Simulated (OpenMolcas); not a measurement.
# A workflow on F

Aim: a series of 9 runs (ROHF/6-31G*, CASSCF(7,4)/6-31G*, CASPT2(7,4)/6-31G*, CASPT2[IPEA 0](7,4)/6-31G*, SC-NEVPT2(7,4)/6-31G*, PC-NEVPT2(7,4)/6-31G*, MC-PDFT[tPBE](7,4)/6-31G*, MC-PDFT[ftPBE](7,4)/6-31G*, and more) of F. 

The results are computed with OpenMolcas 26.06.

### Step 1. A single-point energy at ROHF/6-31G(d) (spherical functions) (run 1)

File mol.xyz:

```xyz
1

F      0.000000     0.000000     0.000000
```

File step1.inp:

```
&GATEWAY
  BasLib=$CurrDir
  Coord=mol.xyz
  Basis=6-31Gs
  Group=NoSym

&SEWARD

&SCF
  UHF
  Spin=2
  PrOrbitals=1 2

&RASSCF
  FileOrb=$Project.UnaOrb
  Spin=2
  Nactel=1 0 0
  Inactive=4
  Ras2=1
  OutOrbitals=Canonical
  OrbListing=NoCore
```

The basis set 6-31G* is read from a file made from the Basis Set Exchange's data (not shown).

Run with:

```
$ export MOLCAS_MEM=1860
$ pymolcas step1.inp > step1.log
```

What it wrote:

```text
--- Start Module: gateway ---
[...]
--- Stop Module: gateway /rc=_RC_ALL_IS_WELL_ ---
[...]
      Basis functions           14
[...]
--- Start Module: scf ---
[...]
       Convergence after   9 Iterations
[...]
::    Total SCF energy                                -99.3634120219
[...]
      Total spin, S                                     0.5013122723
[...]
--- Stop Module: scf /rc=_RC_ALL_IS_WELL_ ---
--- Start Module: rasscf ---
[...]
      Number of active orbitals                  1
[...]
      Spin quantum number                      0.5
[...]
      Active orbitals                            1
[...]
      Number of CSFs                             1
[...]
      Number of root(s) required                 1
[...]
      Convergence after  5 iterations
[...]
      printout of CI-coefficients larger than  0.05 for root  1
      energy=     -99.360261
      conf/sym  1     Coeff  Weight
             1  u   1.00000 1.00000
      Natural orbitals and occupation numbers for root  1
      sym 1:   1.000000
      ************************************************************************************************************************
      *                                                    Final results                                                     *
[...]
::    RASSCF root number  1 Total energy:    -99.36026111
[...]
      Total electronic charge=    9.000000
      Total            charge=   -0.000000
[...]
      Dipole Moment (debye):
      Origin of the operator (angstrom)=    0.0000    0.0000    0.0000
                   X=  3.6818E-16               Y=  9.2770E-16               Z=  6.3946E-16           Total=  1.1854E-15
      Quadrupole Moment (debye*angstrom):
[...]
--- Stop Module: rasscf /rc=_RC_ALL_IS_WELL_ ---
[...]
```

It took 3.9 s on 1 thread of AMD EPYC 7R43 (Zen 3), shared host; peak memory 0.37 GiB.

### Step 2. The F atom: the energy at CASSCF(7,4)/6-31G(d) (spherical functions) (run 2)

mol.xyz is that of step 1.

File step2.inp:

```
>>> EXPORT MOLCAS_PRINT=2
&GATEWAY
BasLib
$CurrDir
Coord
mol.xyz
Basis
6-31Gs
Group
NoSym
&SEWARD
&RASSCF
FileOrb
$CurrDir/step1.RasOrb
Spin
2
Nactel
7 0 0
Inactive
1
Ras2
4
OrbListing
NoCore
```

The basis set 6-31G* is read from a file made from the Basis Set Exchange's data (not shown).

Run the same way, it converges to -99.36026 Eh (log not shown).

Runs 3 to 8 aren't shown in full; the table further down has their settings and results.

### Step 3. The F atom: a single-point energy at MRCI(7,4)/6-31G(d) (spherical functions) (run 9)

mol.xyz is that of step 2.

File step9.inp:

```
&GATEWAY
  BasLib=$CurrDir
  Coord=mol.xyz
  Basis=6-31Gs
  Group=NoSym

&SEWARD

&RASSCF
  FileOrb=$CurrDir/step2.RasOrb
  Spin=2
  Nactel=7 0 0
  Inactive=1
  Ras2=4
  OrbListing=NoCore

&MOTRA
  LumOrb
  Frozen=1

&GUGA
  Electrons=7
  Spin=2
  Inactive=0
  Active=4
  CIAll=1

&MRCI
  SDCI
```

The basis set 6-31G* is read from a file made from the Basis Set Exchange's data (not shown).

Run the same way, it converges to -99.49308 Eh (log not shown).

### Step 4. The series

```
run                                             level   active rule  inactive  energy (Eh)  dipole moment (D) of the reference  wall time
  1                 ROHF/6-31G* (spherical functions)             –         –   -99.360261                                0.00      3.9 s
  2          CASSCF(7,4)/6-31G* (spherical functions)  full valence         1   -99.360261                                0.00      3.3 s
  3          CASPT2(7,4)/6-31G* (spherical functions)  full valence         1   -99.487836                                0.00      2.9 s
  4  CASPT2[IPEA 0](7,4)/6-31G* (spherical functions)  full valence         1   -99.489791                                0.00      2.9 s
  5       SC-NEVPT2(7,4)/6-31G* (spherical functions)  full valence         1   -99.469539                                0.00      2.9 s
  6       PC-NEVPT2(7,4)/6-31G* (spherical functions)  full valence         1   -99.469854                                0.00        3 s
  7   MC-PDFT[tPBE](7,4)/6-31G* (spherical functions)  full valence         1   -99.603299                                0.00      3.3 s
  8  MC-PDFT[ftPBE](7,4)/6-31G* (spherical functions)  full valence         1   -99.634097                                0.00      3.3 s
  9            MRCI(7,4)/6-31G* (spherical functions)  full valence         1   -99.493076                                0.00      3.3 s
```

### Step 5. Results

```
                                     quantity         value
                  F atom, run 9: total energy  -99.49308 Eh
F atom, run 9: dipole moment (CASSCF density)        0.00 D
```

**Reading.** Below the ROHF energy at the same shape and in the same basis (6-31G*): CASSCF(7,4) +0.0 mEh; CASPT2(7,4) -127.6 mEh; CASPT2[IPEA 0](7,4) -129.5 mEh; SC-NEVPT2(7,4) -109.3 mEh; PC-NEVPT2(7,4) -109.6 mEh; MRCI(7,4) -132.8 mEh. Active-space methods hold only the correlation inside their space unless a perturbation or CI step follows. All runs together took 29 s, the longest 3.9 s.
